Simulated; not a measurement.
# InP: stackings

This session works out how other stackings of the layers compare in energy and gap, starting from InP. The parent is relaxed first.

Program: an electronic-structure code. Level of theory: DFT PBE, scalar-relativistic, plane waves, PAW. These are calculated values, not measurements.

### Step 1. The system as given

Symmetry: P6_3mc, No. 186, hexagonal system. The conventional cell has a = 4.144 Å, b = 4.144 Å, c = 6.768 Å, α = 90.00°, β = 90.00°, γ = 120.00°. Around In (site symmetry 3m) lie 4 P at 2.54 Å. P (site symmetry 3m) has 4 In at 2.54 Å as nearest neighbours.

Structure file:

```
In P
1.0
     4.14435    0.00000    0.00000
    -2.07218    3.58912    0.00000
     0.00000    0.00000    6.76770
In P
2 2
Direct
  0.00000 0.00000 0.00000
  0.33333 0.66667 0.50000
  0.00000 0.00000 0.37500
  0.33333 0.66667 0.87500
```

The cell was made up by rule, so the compound may not exist in this form.

### Step 2. Probe: one point at the start

input.yaml reads:

```yaml
crystal:
  lattice:
    - [4.144353, 0.0, 0.0]
    - [-2.072176, 3.589115, 0.0]
    - [0.0, 0.0, 6.7677]
  atoms:
    - { symbol: In, position: [0.0, 0.0, 0.0] }
    - { symbol: P, position: [0.0, 0.0, 0.375] }
    - { symbol: In, position: [0.33333333, 0.66666667, 0.5] }
    - { symbol: P, position: [0.33333333, 0.66666667, 0.875] }
basis:
  ecutwfc: 420
kpoints:
  mp_grid: { grid: [6, 6, 4] }
hamiltonian:
  xc: pbe
scf:
  occupations: { method: gaussian, width: 0.1 }
output:
  forces: true
  stress: true
  eigenvalues: true
```

Launch:

```sh
$ dft run input.yaml --threads 1 --pin off --max-ram 2560MiB --backend cpu --events-out ev --progress --plain --runs-dir out
```

Output, cut to the lines that bear on the results:

```text
Warning: RAYON_NUM_THREADS=1 ignored (pool sized by the plan → 1); use --threads N
[...]
Pseudopotentials: kind: paw
Pseudopotential: In, paw, valence charge 13, recommended cutoff 420 eV (normal), In.paw
Pseudopotential: P, paw, valence charge 5, recommended cutoff 420 eV (normal), P.paw
Functional definition: PBE
[...]
Crystal: 4 atoms, lattice volume = 100.667 Å³
Basis set: ecut = 420 eV, 1967 PW (Γ), exchange–correlation on 60×60×96 points (8 copies of the dense FFT grid, shifted against one another)
Bands: 22, of which v1, the nominal top of the filled ones, is band 18 counted from 1 (17 counted from 0)
Symmetry: 12 space group operations
Space group: P63mc (ITA 186), of the structure as read, at distance tolerance 4.7e-5 Å
[...]
SCF converged after 6 iterations
Free energy (F): -12707.931535 eV
[...]
E sigma→0 (E₀):  -12707.931535 eV
Fermi energy:    7.437879 eV
[...]
--- Forces (eV/Å), atoms counted from 1 ---
  atom   1  In    -0.00000000    -0.00000000    -0.02060053
  atom   2  P      0.00000000    -0.00000000     0.02060588
  atom   3  In     0.00000000     0.00000000    -0.02060053
  atom   4  P      0.00000000     0.00000000     0.02060588
[...]
--- Stress (GPa, compression-positive) ---
        3.125709       0.000000       0.000000
        0.000000       3.125709      -0.000000
        0.000000      -0.000000       3.694255
  P = ⅓ Tr σ = 3.3152 GPa (33.152 kbar)
--- Band table (eV; the first three rows and the last of 21) ---
[... band rows left out ...]
[...]
```

Wall time 4.7 s (1 thread of Arm Neoverse V1, shared host); peak memory 0.32 GiB.

From the probe: pressure 3.3 GPa, largest force 0.02 eV/Å, gap on this mesh 0.79 eV. By this gap the next run takes a mesh of 12×12×4 and a smearing of 0.02 eV.

### Step 3. Relaxing cell and atoms

Edit input.yaml of step 2 so:

```diff
@@ -13,3 +13,3 @@
 kpoints:
-  mp_grid: { grid: [6, 6, 4] }
+  mp_grid: { grid: [12, 12, 4] }
 hamiltonian:
@@ -17,3 +17,3 @@
 scf:
-  occupations: { method: gaussian, width: 0.1 }
+  occupations: { method: gaussian, width: 0.02 }
 output:
@@ -22 +22,10 @@
   eigenvalues: true
+  write_density: true
+  write_potential: true
+  elf: true
+  volumetric_format: npy
+relax:
+  adjacent_minimum: "off"
+  f_tol: 0.005
+  max_steps: 80
+  cell: { stress_tol: 0.05 }
```

Launch:

```sh
$ dft run input.yaml --threads 1 --pin off --max-ram 2560MiB --backend cpu --events-out ev --progress --plain --runs-dir out
```

Output:

```text
Warning: RAYON_NUM_THREADS=1 ignored (pool sized by the plan → 1); use --threads N
Engine: dft, aarch64-unknown-linux-gnu
Pseudopotentials: kind: paw
Pseudopotential: In, paw, valence charge 13, recommended cutoff 420 eV (normal), In.paw
Pseudopotential: P, paw, valence charge 5, recommended cutoff 420 eV (normal), P.paw
Functional definition: PBE
  parameter kappa = 0.804
  parameter beta = 0.06672455060314922
  exchange = pbe_x(kappa = kappa, mu = beta*pi^2/3)
  correlation = pbe_c(beta = beta)
Crystal: 4 atoms, lattice volume = 100.667 Å³
Basis set: ecut = 420 eV, 1967 PW (Γ), exchange–correlation on 60×60×96 points (8 copies of the dense FFT grid, shifted against one another)
Bands: 22, of which v1, the nominal top of the filled ones, is band 18 counted from 1 (17 counted from 0)
Symmetry: 12 space group operations
Space group: P63mc (ITA 186), of the structure as read, at distance tolerance 4.7e-5 Å
k-points: 57 of 576 (time reversal used)
Non-local potential: In, projectors of the file, l = 0: 2, l = 1: 2, l = 2: 2, l = 3: 2
Non-local potential: P, projectors of the file, l = 0: 2, l = 1: 2, l = 2: 2
PAW form: soft (Blöchl's): semilocal exchange-correlation on the pseudo side does not see the compensation charge
PAW one-centre angular grid: In, 590 points (default); XC on 64 Gauss nodes
PAW one-centre angular grid: P, 110 points (default); XC on 64 Gauss nodes
Initial density: superposition of atomic densities (neutral atoms: chi_scale 0, normalization atom), corrected by the library's trained network
Initial wavefunctions: pseudopotential atomic-orbital guess
Functional: x = pbe(κ = 0.804, μ = 0.2195149727645171), c = pbe(β = 0.06672455060314922)
SCF iter   1: F=—  HF=-12707.950123 eV  |F-HF|=—  |Δ(HF+E_count)|=         —  Δρ=1.87e-3  dr2=7.27e-3  ethr=1.77e-3  ⟨swp⟩=7.8  Hψ=7138  notcnv=0
preconditioner: auto → Resta (q_TF=auto, 2.299 Å⁻¹)  ε∞=3.8  [insulator: Δε(μ)=0.780 eV  Ē_g=13.314 eV  σ=0.020 eV  W_gap=1.00  n_scr=22 (ndim 8)  ℏωp=22.2 eV  f_vac=0.031  D(μ)=0.00/eV (n_scr^D=0)  ε∞_Penn≈3.8]
SCF iter   2: F=—  HF=-12707.943968 eV  |F-HF|=—  |Δ(HF+E_count)|=   6.15e-3  Δρ=9.28e-4  dr2=1.13e-3  ethr=2.02e-5  ⟨swp⟩=2.5  Hψ=2981  notcnv=0
SCF iter   3: F=—  HF=-12707.943791 eV  |F-HF|=—  |Δ(HF+E_count)|=   1.78e-4  Δρ=2.89e-4  dr2=1.62e-4  ethr=3.15e-6  ⟨swp⟩=3.0  Hψ=2322  notcnv=0
SCF iter   4: F=—  HF=-12707.943839 eV  |F-HF|=—  |Δ(HF+E_count)|=   4.86e-5  Δρ=1.36e-4  dr2=2.45e-5  ethr=4.51e-7  ⟨swp⟩=2.0  Hψ=1637  notcnv=0
SCF iter   5: F=—  HF=-12707.943862 eV  |F-HF|=—  |Δ(HF+E_count)|=   2.31e-5  Δρ=2.60e-5  dr2=7.76e-7  ethr=6.82e-8  ⟨swp⟩=3.0  Hψ=2613  notcnv=0
SCF iter   6: F=-12707.943863 eV  HF=-12707.943863 eV  |F-HF|=8.21e-8  |Δ(HF+E_count)|=   9.68e-7  Δρ=4.61e-6  dr2=2.81e-8  ethr=2.78e-10  ⟨swp⟩=12.3  Hψ=10262  notcnv=0
SCF 1 converged in 6 iterations: F = -12707.943863 eV  dr2 = 2.81e-8
relax step   1: F+E_penalty+E_count = -12707.94386341 eV  Δ(F+E_penalty+E_count) = +0.000e0 eV  max|allowed force component| = 2.301e-2 eV/Å  Δτ_max = 0.0000 Å  P = +3.315 GPa  Ω = 100.667 Å³  (6 SCF iters, dr2 threshold 1.00e-7 eV, accepted)
Crystal: 4 atoms, lattice volume = 106.683 Å³
Basis set: ecut = 420 eV, 2069 PW (Γ), exchange–correlation on 60×60×96 points (8 copies of the dense FFT grid, shifted against one another)
Initial density: handed on by an earlier stage of this run
Initial wavefunctions: those handed on with the density
iter 1 solved again at ethr=3.82e-5 eV; its pass at ethr=3.10e-3 eV (dr2=1.37e-2 eV) is discarded
SCF iter   1: F=—  HF=-12707.995012 eV  |F-HF|=—  |Δ(HF+E_count)|=         —  Δρ=2.56e-3  dr2=1.34e-2  ethr=3.82e-5  ⟨swp⟩=2.1  Hψ=8263  notcnv=0
preconditioner: auto → Resta (q_TF=auto, 2.276 Å⁻¹)  ε∞=3.7  [insulator: Δε(μ)=0.429 eV  Ē_g=13.104 eV  σ=0.020 eV  W_gap=1.00  n_scr=22 (ndim 8)  ℏωp=21.6 eV  f_vac=0.043  D(μ)=0.00/eV (n_scr^D=0)  ε∞_Penn≈3.7]
SCF iter   2: F=—  HF=-12707.991904 eV  |F-HF|=—  |Δ(HF+E_count)|=   3.11e-3  Δρ=1.18e-3  dr2=2.48e-3  ethr=3.73e-5  ⟨swp⟩=2.0  Hψ=1789  notcnv=0
SCF iter   3: F=—  HF=-12707.991895 eV  |F-HF|=—  |Δ(HF+E_count)|=   9.32e-6  Δρ=3.72e-4  dr2=2.38e-4  ethr=6.88e-6  ⟨swp⟩=2.0  Hψ=1690  notcnv=0
SCF iter   4: F=—  HF=-12707.992084 eV  |F-HF|=—  |Δ(HF+E_count)|=   1.89e-4  Δρ=9.12e-5  dr2=1.51e-5  ethr=6.62e-7  ⟨swp⟩=2.0  Hψ=1695  notcnv=0
SCF iter   5: F=—  HF=-12707.992104 eV  |F-HF|=—  |Δ(HF+E_count)|=   1.98e-5  Δρ=3.61e-5  dr2=1.37e-6  ethr=4.19e-8  ⟨swp⟩=2.0  Hψ=2282  notcnv=0
SCF iter   6: F=-12707.992108 eV  HF=-12707.992107 eV  |F-HF|=1.08e-7  |Δ(HF+E_count)|=   3.90e-6  Δρ=4.77e-6  dr2=3.73e-8  ethr=1.11e-9  ⟨swp⟩=13.1  Hψ=10307  notcnv=0
SCF 2 converged in 6 iterations: F = -12707.992108 eV  dr2 = 3.73e-8
relax step   2: F+E_penalty+E_count = -12707.99210752 eV  Δ(F+E_penalty+E_count) = -4.824e-2 eV  max|allowed force component| = 1.763e-2 eV/Å  Δτ_max = 0.0033 Å  P = -0.490 GPa  Ω = 106.683 Å³  energy of the carried Pulay correction = -1.423e-3 eV  (6 SCF iters, dr2 threshold 4.00e-7 eV, accepted)
Crystal: 4 atoms, lattice volume = 105.886 Å³
Basis set: ecut = 420 eV, 2057 PW (Γ), exchange–correlation on 60×60×96 points (8 copies of the dense FFT grid, shifted against one another)
iter 1 solved again at ethr=7.08e-7 eV; its pass at ethr=3.10e-3 eV (dr2=2.55e-4 eV) is discarded
SCF iter   1: F=—  HF=-12707.993877 eV  |F-HF|=—  |Δ(HF+E_count)|=         —  Δρ=4.12e-4  dr2=2.63e-4  ethr=7.08e-7  ⟨swp⟩=3.1  Hψ=8081  notcnv=0
preconditioner: auto → Resta (q_TF=auto, 2.279 Å⁻¹)  ε∞=3.7  [insulator: Δε(μ)=0.502 eV  Ē_g=13.114 eV  σ=0.020 eV  W_gap=1.00  n_scr=22 (ndim 8)  ℏωp=21.7 eV  f_vac=0.033  D(μ)=0.00/eV (n_scr^D=0)  ε∞_Penn≈3.7]
SCF iter   2: F=—  HF=-12707.993811 eV  |F-HF|=—  |Δ(HF+E_count)|=   6.60e-5  Δρ=2.00e-4  dr2=5.46e-5  ethr=7.08e-7  ⟨swp⟩=2.0  Hψ=1535  notcnv=0
SCF iter   3: F=—  HF=-12707.993805 eV  |F-HF|=—  |Δ(HF+E_count)|=   5.63e-6  Δρ=5.52e-5  dr2=4.59e-6  ethr=1.52e-7  ⟨swp⟩=2.1  Hψ=1644  notcnv=0
SCF iter   4: F=—  HF=-12707.993807 eV  |F-HF|=—  |Δ(HF+E_count)|=   1.93e-6  Δρ=1.76e-5  dr2=5.10e-7  ethr=1.27e-8  ⟨swp⟩=2.7  Hψ=2313  notcnv=0
SCF iter   5: F=-12707.993808 eV  HF=-12707.993808 eV  |F-HF|=9.32e-8  |Δ(HF+E_count)|=   3.27e-7  Δρ=6.06e-6  dr2=4.74e-8  ethr=1.11e-9  ⟨swp⟩=11.5  Hψ=10155  notcnv=0
SCF 3 converged in 5 iterations: F = -12707.993808 eV  dr2 = 4.74e-8
relax step   3: F+E_penalty+E_count = -12707.99380759 eV  Δ(F+E_penalty+E_count) = -1.700e-3 eV  max|allowed force component| = 2.310e-3 eV/Å  Δτ_max = 0.0031 Å  P = -0.050 GPa  Ω = 105.886 Å³  energy of the carried Pulay correction = -1.239e-3 eV  (5 SCF iters, dr2 threshold 4.00e-7 eV, accepted)
Crystal: 4 atoms, lattice volume = 105.787 Å³
iter 1 solved again at ethr=1.59e-8 eV; its pass at ethr=3.10e-3 eV (dr2=5.74e-6 eV) is discarded
SCF iter   1: F=—  HF=-12707.993863 eV  |F-HF|=—  |Δ(HF+E_count)|=         —  Δρ=7.28e-5  dr2=6.09e-6  ethr=1.59e-8  ⟨swp⟩=3.4  Hψ=8316  notcnv=0
preconditioner: auto → Resta (q_TF=auto, 2.280 Å⁻¹)  ε∞=3.7  [insulator: Δε(μ)=0.504 eV  Ē_g=13.119 eV  σ=0.020 eV  W_gap=1.00  n_scr=22 (ndim 8)  ℏωp=21.7 eV  f_vac=0.033  D(μ)=0.00/eV (n_scr^D=0)  ε∞_Penn≈3.7]
SCF iter   2: F=—  HF=-12707.993857 eV  |F-HF|=—  |Δ(HF+E_count)|=   6.27e-6  Δρ=3.80e-5  dr2=1.66e-6  ethr=1.59e-8  ⟨swp⟩=2.1  Hψ=1464  notcnv=0
SCF iter   3: F=—  HF=-12707.993857 eV  |F-HF|=—  |Δ(HF+E_count)|=   8.81e-8  Δρ=7.92e-6  dr2=9.50e-8  ethr=4.62e-9  ⟨swp⟩=2.0  Hψ=1683  notcnv=0
SCF iter   4: F=-12707.993857 eV  HF=-12707.993857 eV  |F-HF|=1.22e-8  |Δ(HF+E_count)|=   5.60e-8  Δρ=2.62e-6  dr2=1.14e-8  ethr=3.24e-11  ⟨swp⟩=8.6  Hψ=9635  notcnv=0
SCF 4 converged in 4 iterations: F = -12707.993857 eV  dr2 = 1.14e-8
relax step   4: F+E_penalty+E_count = -12707.99385660 eV  Δ(F+E_penalty+E_count) = -4.901e-5 eV  max|allowed force component| = 2.743e-4 eV/Å  Δτ_max = 0.0007 Å  P = +0.004 GPa  Ω = 105.787 Å³  energy of the carried Pulay correction = -1.216e-3 eV  (4 SCF iters, dr2 threshold 1.17e-8 eV, accepted)
Initial wavefunctions: pseudopotential atomic-orbital guess (no wavefunctions were taken with the density)
iter 1 solved again at ethr=7.97e-7 eV; its pass at ethr=3.10e-3 eV (dr2=2.87e-4 eV) is discarded
SCF iter   1: F=—  HF=-12707.995099 eV  |F-HF|=—  |Δ(HF+E_count)|=         —  Δρ=7.67e-5  dr2=1.15e-6  ethr=7.97e-7  ⟨swp⟩=3.2  Hψ=10079  notcnv=0
preconditioner: auto → Resta (q_TF=auto, 2.280 Å⁻¹)  ε∞=3.7  [insulator: Δε(μ)=0.503 eV  Ē_g=13.119 eV  σ=0.020 eV  W_gap=1.00  n_scr=22 (ndim 8)  ℏωp=21.7 eV  f_vac=0.033  D(μ)=0.00/eV (n_scr^D=0)  ε∞_Penn≈3.7]
SCF iter   2: F=—  HF=-12707.995096 eV  |F-HF|=—  |Δ(HF+E_count)|=   3.02e-6  Δρ=3.45e-5  dr2=2.35e-7  ethr=3.21e-9  ⟨swp⟩=2.1  Hψ=2243  notcnv=0
SCF iter   3: F=—  HF=-12707.995097 eV  |F-HF|=—  |Δ(HF+E_count)|=   1.11e-6  Δρ=1.06e-5  dr2=2.63e-8  ethr=6.52e-10  ⟨swp⟩=2.9  Hψ=2201  notcnv=0
SCF iter   4: F=—  HF=-12707.995097 eV  |F-HF|=—  |Δ(HF+E_count)|=   9.43e-8  Δρ=6.05e-7  dr2=4.81e-10  ethr=7.30e-11  ⟨swp⟩=3.0  Hψ=2318  notcnv=0
SCF iter   5: F=—  HF=-12707.995097 eV  |F-HF|=—  |Δ(HF+E_count)|=  6.24e-10  Δρ=2.64e-7  dr2=1.26e-10  ethr=1.00e-12  ⟨swp⟩=8.6  Hψ=7455  notcnv=0
SCF iter   6: F=-12707.995097 eV  HF=-12707.995097 eV  |F-HF|=3.64e-12  |Δ(HF+E_count)|=  3.26e-10  Δρ=6.09e-8  dr2=4.24e-12  ethr=1.00e-12  ⟨swp⟩=7.0  Hψ=6146  notcnv=0
SCF 5 converged in 6 iterations: F = -12707.995097 eV  dr2 = 4.24e-12
relax step   5: F+E_penalty+E_count = -12707.99509682 eV  Δ(F+E_penalty+E_count) = -1.240e-3 eV  max|allowed force component| = 2.437e-4 eV/Å  Δτ_max = 0.0000 Å  P = +0.006 GPa  Ω = 105.787 Å³  stress off target by 8.81e-3 GPa  SCF on the basis re-selected at this cell (its energy is not comparable with the rows above)  (6 SCF iters)
basis re-selected at this cell: Δ(F+E_penalty+E_count) = -1.240e-3 eV, ΔP = +0.001 GPa vs the last step (what re-selecting the basis moved, of the pressure what is left beyond the Pulay correction that the steps carried, after the strain that the cell walked since its last selection, with what the two solves' SCF thresholds leave and, on support functions, any second-order correction that the steps lacked; it is no measure of the basis error at this ecutwfc). This SCF's stress stands 8.81e-3 GPa from its target on what of the cell is left free (relax.cell.stress_tol is 5.00e-2 GPa) and its largest allowed force component is 2.44e-4 eV/Å (relax.f_tol is 5.00e-3 eV/Å): within both
SCF converged after 6 iterations
Free energy (F): -12707.995097 eV
Harris-Foulkes:  -12707.995097 eV  (|F-HF|=3.64e-12)
Internal energy: -12707.995097 eV  (E = F + TS)
E sigma→0 (E₀):  -12707.995097 eV
Fermi energy:    6.676290 eV
--- Per-component energies (eV) ---
  E_band       = -122.252490
  E_kinetic    = 624.490572
  E_local      = -2861.021276  (includes V_loc(G=0)·N_el)
  E_nonlocal   = 802.630249
  E_hartree    = 1127.211825
  E_xc         = -551.998737
  E_vxc        = -318.131087  (∫ρ·V_xc dr)
  E_paw        = -9450.357385  (= ΣΔE_a)
  E_vpaw       = -624.644674  (= ΣTr[D̂ρ^β])
  E_aug_tail   = 0.000057  (compensation charges beyond the density's cutoff)
  E_ewald      = -2398.950402
  E_smearing   = -0.000000  (= −TS)
  E_closure    = 0.000000  (closes the sum)
  Σ components = -12707.995097   (vs F -12707.995097, Δ=0.00e0)
--- Forces (eV/Å), atoms counted from 1 ---
  atom   1  In     0.00000000     0.00000000    -0.00024380
  atom   2  P      0.00000000     0.00000000     0.00024369
  atom   3  In     0.00000000    -0.00000000    -0.00024380
  atom   4  P      0.00000000    -0.00000000     0.00024369
  max |Σ_I F_I| component: 2.11e-7 eV/Å
--- Stress (GPa, compression-positive) ---
        0.008809       0.000000       0.000000
        0.000000       0.008809       0.000000
        0.000000       0.000000      -0.000789
  P = ⅓ Tr σ = 0.0056 GPa (0.056 kbar)
--- Band table (eV; the first three rows and the last of 57) ---
  k-point 0: bands = ["-7.8122", "-7.7129", "-7.7079", "-7.7079", "-7.6888", "-7.6888", "-7.5986", "-7.5986", "-7.5699", "-7.5699", "-4.8134", "-3.2411", "0.9058", "5.4628", "5.4628", "6.3275", "6.4245", "6.4245", "6.9276", "7.5664", "10.3811", "10.3811"]
  k-point 1: bands = ["-7.7979", "-7.7277", "-7.7057", "-7.7057", "-7.6922", "-7.6922", "-7.5938", "-7.5938", "-7.5735", "-7.5735", "-4.6497", "-3.5815", "1.5457", "4.7963", "5.5826", "5.5826", "6.2568", "6.2568", "7.7230", "8.0502", "10.5293", "10.5349"]
  k-point 2: bands = ["-7.7630", "-7.7630", "-7.6996", "-7.6996", "-7.6996", "-7.6996", "-7.5831", "-7.5831", "-7.5831", "-7.5831", "-4.1911", "-4.1911", "3.0183", "3.0183", "5.8966", "5.8966", "5.8966", "5.8966", "8.1137", "8.1137", "10.9606", "10.9606"]
  k-point 56: bands = ["-7.8330", "-7.8330", "-7.6613", "-7.6613", "-7.6557", "-7.6557", "-7.5885", "-7.5885", "-7.5852", "-7.5852", "-2.7600", "-2.7600", "0.9371", "0.9371", "3.3850", "3.3850", "5.0609", "5.0609", "8.9030", "8.9030", "11.1022", "11.1022"]
--- Relaxed structure (4 steps of the walk, 4 accepted, 1 SCFs on fresh bases) ---
  F+E_penalty+E_count = -12707.99509682 eV   max|allowed force component| = 2.437e-4 eV/Å   (the final SCF, on the basis selected at the relaxed cell)
  cell:  # Å, volume = 105.7868 Å³
    - [4.2065607990734675, -2.9300822138927427e-7, 5.888576159844002e-18]
    - [-2.1032801457841703, 3.6429886610655013, -2.8775106374962427e-18]
    - [9.61600442908176e-18, 1.259160808018406e-19, 6.903136096575586]
  atoms:
    - { symbol: In, position: [3.239430530114356e-17, -2.3129646414259605e-17, 0.00014120653793102186] }
    - { symbol: P, position: [3.2368704744384096e-17, -2.3129646416318677e-17, 0.37485879346206913] }
    - { symbol: In, position: [0.3333333333333334, 0.6666666666666666, 0.500141206537931] }
    - { symbol: P, position: [0.3333333333333334, 0.6666666666666666, 0.8748587934620691] }
```

Run time: 78 s. Hardware: 1 thread of Arm Neoverse V1, shared host; peak memory 0.41 GiB.

The steps of the relaxation:

| step | energy from step 1 (eV/cell) | largest force component (eV/Å) | pressure (GPa) | volume (Å³) |
| --- | --- | --- | --- | --- |
| 1 | 0.0000 | 0.0230 | 3.32 | 100.67 |
| 2 | -0.0482 | 0.0176 | -0.49 | 106.68 |
| 3 | -0.0499 | 0.0023 | -0.05 | 105.89 |
| 4 | -0.0500 | 0.0003 | 0.00 | 105.79 |
| 5 | -0.0512 | 0.0002 | 0.01 | 105.79 |

Step 1 is the start. Step 5 repeats the geometry before it on a plane-wave basis chosen anew for that cell, so its energy need not be comparable with the rows above.

|  | before | after | change |
| --- | --- | --- | --- |
| a (Å) | 4.144 | 4.207 | +1.5 % |
| b (Å) | 4.144 | 4.207 | +1.5 % |
| c (Å) | 6.768 | 6.903 | +2.0 % |
| volume (Å³/atom) | 25.17 | 26.45 | +5.1 % |
| shortest distance (Å) | 2.538 | 2.578 | +1.6 % |
| space group (0.01 Å) | P6_3mc | P6_3mc | same |

The run keeps the 12 symmetry operations of the start, so it could not have lowered the symmetry.

Density in a lattice plane of the grid's cell (edges 4.21 and 6.90 Å, at 0.667 of the third edge), which holds In and P.

Ten even steps from '0' (0.02 e/Å³) to '9' (11.47 e/Å³):
```
00000000000000
00000000000000
00000000000000
00000000000000
00000000000000
00000000000000
00000000000000
00001110000000
00025631000000
00148951000000
00025631000000
00001110000000
00000000000000
00000000000000
00000000000000
00000000000000
00000000000000
00000000000000
00000000000000
00000000000000
```
Columns run along the first of these edges and rows up along the second, over one cell in 14 and 20 even steps from the bottom left corner. Atoms in the plane (fractional): In at (0.33, 0.50), P at (0.33, 0.87).

ELF in the same plane.

Values, 12 rows by 8 columns:
```
0.54 0.85 0.32 0.08 0.84 0.71 0.26 0.22
0.54 0.79 0.28 0.09 0.76 0.67 0.24 0.17
0.29 0.70 0.86 0.88 0.78 0.44 0.09 0.05
0.13 0.32 0.34 0.34 0.34 0.20 0.04 0.03
0.20 0.23 0.18 0.13 0.26 0.21 0.16 0.15
0.35 0.25 0.02 0.00 0.21 0.25 0.47 0.49
0.55 0.23 0.19 0.14 0.24 0.39 0.66 0.67
0.54 0.28 0.21 0.22 0.22 0.45 0.61 0.61
0.30 0.13 0.08 0.08 0.10 0.22 0.41 0.44
0.13 0.05 0.04 0.03 0.04 0.09 0.19 0.21
0.20 0.28 0.40 0.41 0.33 0.21 0.20 0.21
0.33 0.73 0.77 0.75 0.78 0.48 0.22 0.21
```
Columns run along the first of these edges and rows up along the second, over one cell in 8 and 12 even steps from the bottom left corner. Atoms in the plane (fractional): In at (0.33, 0.50), P at (0.33, 0.87).

Both are smooth fields of the valence electrons: close to the nuclei they are not physical.

Outside the cores ELF peaks at 0.90 in the shell around P, 0.8 Å from P; 0.90 on the P–In line, 0.9 Å from P.

### Step 4. Changed: symmetry.detect false, mp_grid.grid [6, 6, 2]

input.yaml reads:

```yaml
crystal:
  lattice:
    - [4.2065607991, -2.93e-07, 0.0]
    - [-2.1032801458, 3.6429886611, 0.0]
    - [0.0, 0.0, 6.9031360966]
  atoms:
    - { symbol: In, position: [0.0, 0.0, 0.0001412065] }
    - { symbol: P, position: [0.0, 0.0, 0.3748587935] }
    - { symbol: In, position: [0.3333333333, 0.6666666667, 0.5001412065] }
    - { symbol: P, position: [0.3333333333, 0.6666666667, 0.8748587935] }
  symmetry: { detect: false }
basis:
  ecutwfc: 420
kpoints:
  mp_grid: { grid: [6, 6, 2] }
hamiltonian:
  xc: pbe
scf:
  occupations: { method: gaussian, width: 0.02 }
output:
  forces: true
  eigenvalues: true
  stress: true
```

Launch:

```sh
$ dft run input.yaml --threads 1 --pin off --max-ram 2560MiB --backend cpu --events-out ev --progress --plain --runs-dir out
```

Output, cut to the lines that bear on the results:

```text
Warning: RAYON_NUM_THREADS=1 ignored (pool sized by the plan → 1); use --threads N
[...]
Pseudopotentials: kind: paw
Pseudopotential: In, paw, valence charge 13, recommended cutoff 420 eV (normal), In.paw
Pseudopotential: P, paw, valence charge 5, recommended cutoff 420 eV (normal), P.paw
Functional definition: PBE
[...]
Crystal: 4 atoms, lattice volume = 105.787 Å³
[...]
  atom   1  In     0.00000051    -0.00000044     0.00603840
  atom   2  P     -0.00000042     0.00000022    -0.00602935
  atom   3  In    -0.00000107     0.00000071     0.00608449
  atom   4  P      0.00000027     0.00000025    -0.00605809
[...]
--- Stress (GPa, compression-positive) ---
       -0.006753      -0.000000      -0.000000
       -0.000000      -0.006752      -0.000000
       -0.000000      -0.000000      -0.149758
  P = ⅓ Tr σ = -0.0544 GPa (-0.544 kbar)
--- Band table (eV; the first three rows and the last of 40) ---
[... band rows left out ...]
[...]
```

Wall time 9.4 s (1 thread of Arm Neoverse V1, shared host); peak memory 0.34 GiB.

| run | ending | energy change | pressure (GPa) | gap (eV) | force (eV/Å) | cycles | time |
| --- | --- | --- | --- | --- | --- | --- | --- |
| step 3 | converged | 0 | 0.0 | 0.50 | 0.00 | - | 78 s |
| variant | converged | +1.5 meV/atom | -0.1 | 0.50 | 0.01 | 6 | 9.4 s |

Changing the use of symmetry and k-point mesh moves the energy by +1.5 meV/atom. Sampling errors of the energy have no fixed sign. Of the settings changed, the mesh is the one that moves energies this far.

(Continued in part 2 of 4.)
